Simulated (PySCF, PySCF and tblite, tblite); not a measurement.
**C9H12O: conformers and averaged spectra**

Which conformers does C9H12O (`CC(=O)[C@@H]1C[C@H]2C=C[C@@H]1C2`) populate, and what do their averaged NMR parameters look like?

Computed with tblite 0.8.0 (tight binding) and PySCF 2.14.0 (DFT, with response routines of our own); each step states its level. Atoms count from 0 throughout.

## 1. The molecule as given

22 atoms, charge 0, multiplicity 1; geometry from: MMFF94s geometry.

Bonds of the start (Å): C0–C1 1.52, C0–H10 1.08, C0–H11 1.09, C0–H12 1.10, C1–C3 1.52, C1–O2 1.22, C3–C4 1.56, C3–C8 1.54, C3–H13 1.11, C4–C5 1.55, C4–H14 1.09, C4–H15 1.09, C5–C6 1.51, C5–C9 1.53, C5–H16 1.08, C6–C7 1.35, C6–H17 1.09, C7–C8 1.51, C7–H18 1.08, C8–C9 1.54, C8–H19 1.09, C9–H20 1.10, C9–H21 1.10.

## 2. GFN2-xTB relaxation, conformer 1

Job settings and geometry (Å):

```
{"job": {"xc": "GFN2-xTB", "basis": "xTB", "kind": "relax"}, "charge": 0, "multiplicity": 1}
C      2.893900     0.677900     0.212900
C      1.817900    -0.173000    -0.435700
O      2.019100    -0.692000    -1.526200
C      0.526400    -0.342200     0.347400
C     -0.388800    -1.503800    -0.156500
C     -1.706600    -0.766300    -0.507200
C     -2.289400    -0.234100     0.781200
C     -1.495200     0.769800     1.207100
C     -0.374300     0.891800     0.197500
C     -1.170600     0.547300    -1.070300
H      3.783800     0.669500    -0.407200
H      3.132500     0.277500     1.201000
H      2.525000     1.710900     0.313400
H      0.800500    -0.538400     1.400500
H     -0.542000    -2.256500     0.610300
H      0.015500    -1.995700    -1.039700
H     -2.400900    -1.300400    -1.140500
H     -3.162500    -0.634800     1.288000
H     -1.612200     1.341800     2.116700
H      0.111500     1.872900     0.178800
H     -1.957700     1.281900    -1.305900
H     -0.536600     0.415500    -1.958400
```

Launch:

```
> OMP_NUM_THREADS=1 python ens_run.py task.json out
```

One launch serves the whole session.

Standard output:

```text
step      E/eV     max force
  0    -800.77071    1.446
  1    -800.81949    1.783
  2    -800.85150    0.315
  3    -800.85882    0.325
  4    -800.86847    0.247
  5    -800.87683    0.232
  6    -800.88360    0.137
  7    -800.88778    0.132
  8    -800.89123    0.112
  9    -800.89373    0.112
 10    -800.89567    0.096
 11    -800.89737    0.089
 12    -800.89883    0.071
 13    -800.89991    0.063
 14    -800.90062    0.058
 15    -800.90114    0.052
 16    -800.90158    0.044
 17    -800.90192    0.039
 18    -800.90192    0.039
 19    -800.90205    0.034
 20    -800.90223    0.049
 21    -800.90230    0.042
 22    -800.90240    0.048
 23    -800.90257    0.026
 24    -800.90265    0.027
 25    -800.90282    0.032
 26    -800.90295    0.037
 27    -800.90308    0.028
 28    -800.90319    0.023
 29    -800.90334    0.032
 30    -800.90349    0.039
 31    -800.90362    0.031
 32    -800.90372    0.030
 33    -800.90382    0.024
 34    -800.90396    0.039
 35    -800.90414    0.046
 36    -800.90435    0.034
 37    -800.90455    0.034
 38    -800.90472    0.032
 39    -800.90489    0.039
 40    -800.90507    0.038
 41    -800.90526    0.034
 42    -800.90549    0.041
 43    -800.90575    0.044
 44    -800.90601    0.053
 45    -800.90623    0.042
 46    -800.90640    0.031
 47    -800.90658    0.030
 48    -800.90678    0.047
 49    -800.90706    0.060
 50    -800.90742    0.062
 51    -800.90786    0.049
 52    -800.90831    0.045
 53    -800.90865    0.076
 54    -800.90896    0.075
 55    -800.90930    0.060
 56    -800.90987    0.046
 57    -800.91014    0.036
 58    -800.91053    0.045
 59    -800.91077    0.036
 60    -800.91102    0.036
 61    -800.91132    0.042
 62    -800.91169    0.045
 63    -800.91205    0.044
 64    -800.91240    0.041
 65    -800.91270    0.043
 66    -800.91295    0.048
 67    -800.91318    0.035
 68    -800.91335    0.024
 69    -800.91346    0.021
 70    -800.91352    0.021
 71    -800.91358    0.020
 72    -800.91367    0.018
 73    -800.91377    0.024
 74    -800.91387    0.024
 75    -800.91396    0.020
 76    -800.91406    0.031
 77    -800.91419    0.034
 78    -800.91435    0.026
 79    -800.91450    0.027
 80    -800.91464    0.028
 81    -800.91481    0.044
 82    -800.91497    0.044
 83    -800.91509    0.028
 84    -800.91518    0.021
 85    -800.91524    0.014
 86    -800.91528    0.015
 87    -800.91531    0.011
 88    -800.91534    0.011
 89    -800.91536    0.015
 90    -800.91539    0.011
 91    -800.91541    0.013
 92    -800.91543    0.009
 93    -800.91545    0.010
 94    -800.91548    0.011
 95    -800.91550    0.009
 96    -800.91551    0.007
 97    -800.91552    0.007
 98    -800.91553    0.007
 99    -800.91554    0.005
100    -800.91555    0.005
101    -800.91555    0.005
102    -800.91556    0.005
103    -800.91556    0.005
104    -800.91557    0.005
105    -800.91557    0.006
106    -800.91558    0.006
107    -800.91559    0.005
108    -800.91559    0.005
109    -800.91560    0.005
110    -800.91560    0.006
111    -800.91561    0.008
112    -800.91562    0.008
113    -800.91563    0.007
114    -800.91564    0.007
115    -800.91565    0.006
116    -800.91566    0.007
117    -800.91568    0.007
118    -800.91569    0.008
119    -800.91571    0.014
120    -800.91573    0.016
121    -800.91576    0.013
122    -800.91577    0.008
123    -800.91578    0.007
124    -800.91579    0.006
125    -800.91580    0.007
126    -800.91580    0.006
127    -800.91580    0.003
```

Hardware: 1 thread of AMD EPYC 7B13, shared host.

Gain 0.145 eV; displacement 0.19 Å root mean square.

**GFN2-xTB relaxation, conformer 2**

Job settings and geometry (Å):

```
{"job": {"xc": "GFN2-xTB", "basis": "xTB", "kind": "relax"}, "charge": 0, "multiplicity": 1}
C      2.957100    -0.398200     0.426700
C      1.719400    -0.597000    -0.438500
O      1.704200    -1.490100    -1.279800
C      0.557600     0.354300    -0.198600
C     -0.141200     0.082600     1.185200
C     -1.614200    -0.164400     0.768400
C     -2.158100     1.119800     0.181500
C     -1.555900     1.302800    -0.998900
C     -0.594700     0.141600    -1.198500
C     -1.428300    -0.959400    -0.518300
H      3.320900     0.620000     0.289000
H      3.725500    -1.103000     0.128800
H      2.699800    -0.567700     1.488000
H      0.956000     1.368900    -0.250400
H     -0.041600     0.953000     1.851100
H      0.266500    -0.797200     1.694300
H     -2.240900    -0.632100     1.526500
H     -2.874300     1.768300     0.657900
H     -1.697600     2.134200    -1.670600
H     -0.324500    -0.054600    -2.231100
H     -2.370500    -1.170000    -1.035800
H     -0.875800    -1.892300    -0.377900
```

Standard output:

```text
step      E/eV     max force
  0    -800.76057    1.648
  1    -800.79102    1.998
  2    -800.82253    0.270
  3    -800.82956    0.213
  4    -800.83839    0.303
  5    -800.84250    0.150
  6    -800.84631    0.139
  7    -800.84882    0.100
  8    -800.85124    0.112
  9    -800.85302    0.100
 10    -800.85434    0.084
 11    -800.85551    0.072
 12    -800.85665    0.072
 13    -800.85763    0.059
 14    -800.85838    0.072
 15    -800.85901    0.066
 16    -800.85961    0.056
 17    -800.86009    0.046
 18    -800.86041    0.037
 19    -800.86041    0.037
 20    -800.86052    0.030
 21    -800.86073    0.064
 22    -800.86081    0.045
 23    -800.86090    0.045
 24    -800.86109    0.057
 25    -800.86118    0.032
 26    -800.86131    0.044
 27    -800.86148    0.058
 28    -800.86161    0.041
 29    -800.86175    0.028
 30    -800.86189    0.037
 31    -800.86204    0.048
 32    -800.86218    0.041
 33    -800.86230    0.033
 34    -800.86242    0.040
 35    -800.86257    0.052
 36    -800.86277    0.053
 37    -800.86299    0.040
 38    -800.86320    0.032
 39    -800.86336    0.026
 40    -800.86349    0.027
 41    -800.86360    0.024
 42    -800.86369    0.024
 43    -800.86379    0.022
 44    -800.86389    0.029
 45    -800.86400    0.028
 46    -800.86413    0.029
 47    -800.86427    0.029
 48    -800.86447    0.039
 49    -800.86474    0.048
 50    -800.86511    0.048
 51    -800.86558    0.063
 52    -800.86622    0.071
 53    -800.86707    0.074
 54    -800.86807    0.064
 55    -800.86895    0.077
 56    -800.86852    0.149
 57    -800.86990    0.072
 58    -800.87026    0.046
 59    -800.87082    0.036
 60    -800.87136    0.035
 61    -800.87162    0.038
 62    -800.87184    0.030
 63    -800.87202    0.033
 64    -800.87220    0.033
 65    -800.87233    0.030
 66    -800.87249    0.030
 67    -800.87268    0.032
 68    -800.87290    0.033
 69    -800.87309    0.029
 70    -800.87326    0.024
 71    -800.87337    0.020
 72    -800.87345    0.020
 73    -800.87351    0.018
 74    -800.87359    0.025
 75    -800.87369    0.021
 76    -800.87380    0.021
 77    -800.87385    0.019
 78    -800.87391    0.017
 79    -800.87396    0.016
 80    -800.87401    0.014
 81    -800.87404    0.014
 82    -800.87408    0.014
 83    -800.87413    0.014
 84    -800.87420    0.017
 85    -800.87427    0.019
 86    -800.87434    0.022
 87    -800.87440    0.021
 88    -800.87444    0.020
 89    -800.87448    0.012
 90    -800.87452    0.014
 91    -800.87456    0.014
 92    -800.87459    0.012
 93    -800.87462    0.014
 94    -800.87464    0.016
 95    -800.87467    0.013
 96    -800.87469    0.010
 97    -800.87471    0.008
 98    -800.87472    0.006
 99    -800.87473    0.008
100    -800.87473    0.007
101    -800.87474    0.005
102    -800.87475    0.004
```

Hardware: 1 thread of AMD EPYC 7B13, shared host.

The energy fell by 0.114 eV, and the atoms moved 0.21 Å (root mean square).

## 3. Shieldings, conformer 1: PBE0/pcSseg-1 in acetonitrile

Job settings and geometry (Å):

```
{"job": {"xc": "PBE0", "basis": "pcSseg-1", "solvent": "acetonitrile", "kind": "nmr", "pop": true}, "charge": 0, "multiplicity": 1}
C      2.882312     0.602288     0.243314
C      1.766177    -0.126357    -0.462359
O      1.865190    -0.521741    -1.596891
C      0.511623    -0.297124     0.367478
C     -0.378354    -1.463396    -0.097934
C     -1.701937    -0.769355    -0.495550
C     -2.278549    -0.220363     0.783564
C     -1.513357     0.795208     1.161958
C     -0.418603     0.940754     0.137453
C     -1.155849     0.512084    -1.132943
H      3.637750     0.919599    -0.470658
H      3.340197    -0.079414     0.958809
H      2.499701     1.459593     0.790947
H      0.783553    -0.368617     1.422461
H     -0.524350    -2.208734     0.682638
H      0.066349    -1.944302    -0.969396
H     -2.365456    -1.385876    -1.095983
H     -3.119661    -0.646803     1.298655
H     -1.578851     1.386040     2.057318
H      0.102469     1.895260     0.119825
H     -1.938126     1.213224    -1.420088
H     -0.492637     0.327419    -1.975414
```

Standard output:

```text
coarse grid: 18304 points
cycle   1  E = -424.6274894888  dE =  1.694e+00  |g| = 8.005e-01  |ddm| = 4.233e+00
cycle   2  E = -424.3853750046  dE =  2.421e-01  |g| = 1.400e+00  |ddm| = 1.907e+00
cycle   3  E = -424.7532843203  dE = -3.679e-01  |g| = 1.664e-01  |ddm| = 1.376e+00
cycle   4  E = -424.7591738413  dE = -5.890e-03  |g| = 5.520e-02  |ddm| = 1.799e-01
cycle   5  E = -424.7598055030  dE = -6.317e-04  |g| = 1.456e-02  |ddm| = 6.344e-02
cycle   6  E = -424.7598497855  dE = -4.428e-05  |g| = 4.314e-03  |ddm| = 1.705e-02
cycle   7  E = -424.7598540088  dE = -4.223e-06  |g| = 8.105e-04  |ddm| = 4.086e-03
final grid: 176544 points
cycle   8  E = -424.8329533029  dE = -5.546e-05  |g| = 1.277e-02  |ddm| = 5.757e-02
cycle   9  E = -424.8328957066  dE =  5.760e-05  |g| = 2.152e-02  |ddm| = 2.892e-02
cycle  10  E = -424.8329885679  dE = -9.286e-05  |g| = 2.515e-03  |ddm| = 1.819e-02
cycle  11  E = -424.8329898239  dE = -1.256e-06  |g| = 3.285e-04  |ddm| = 2.206e-03
cycle  12  E = -424.8329898422  dE = -1.826e-08  |g| = 1.457e-04  |ddm| = 4.372e-04
cycle  13  E = -424.8329898470  dE = -4.796e-09  |g| = 3.378e-05  |ddm| = 1.498e-04
cycle  14  E = -424.8329898472  dE = -2.465e-10  |g| = 1.131e-05  |ddm| = 3.539e-05
converged SCF energy = -424.8329898472

GIAO shielding tensors (ppm)
atom      isotropic    diamagn.    paramagn.     s11        s22        s33       span
  0 C      153.565     250.678     -97.113    131.840    136.670    192.185     60.345
  1 C      -35.436     248.645    -284.081   -113.462    -95.045    102.199    215.662
  2 O     -266.878     402.948    -669.826   -787.448   -364.279    351.093   1138.541
  3 C      133.089     251.611    -118.522    103.183    138.086    157.999     54.816
  4 C      155.545     246.597     -91.052    142.913    156.739    166.981     24.068
  5 C      142.068     251.197    -109.129    132.446    140.156    153.603     21.157
  6 C       38.215     256.562    -218.348    -73.283     31.234    156.694    229.977
  7 C       41.687     253.743    -212.056    -69.187     38.032    156.218    225.406
  8 C      136.413     243.326    -106.913    127.904    131.037    150.296     22.392
  9 C      138.545     248.414    -109.869    115.910    143.036    156.688     40.778
 10 H       29.742      27.482       2.260     26.173     27.478     35.576      9.404
 11 H       29.168      27.695       1.473     25.828     27.874     33.803      7.975
 12 H       28.690      29.892      -1.202     24.638     30.134     31.298      6.660
 13 H       29.011      33.711      -4.701     24.524     27.298     35.211     10.687
 14 H       30.648      30.748      -0.099     25.567     27.684     38.694     13.128
 15 H       29.524      31.644      -2.121     25.103     27.529     35.939     10.837
 16 H       28.862      32.553      -3.691     24.675     25.874     36.037     11.363
 17 H       25.022      32.113      -7.091     24.008     25.203     25.855      1.847
 18 H       25.013      31.705      -6.692     23.595     25.426     26.019      2.424
 19 H       28.895      32.076      -3.181     24.836     27.342     34.508      9.672
 20 H       30.493      31.451      -0.959     26.656     27.112     37.710     11.054
 21 H       30.313      32.108      -1.794     24.957     28.929     37.054     12.097
```

Run time: 43 s. Hardware: 1 thread of AMD EPYC 7B13, shared host; peak memory 1.3 GiB.

Key values: HOMO -6.91 eV, LUMO -0.41 eV; dipole 3.48 D.

(Continued in part 2 of 2.)
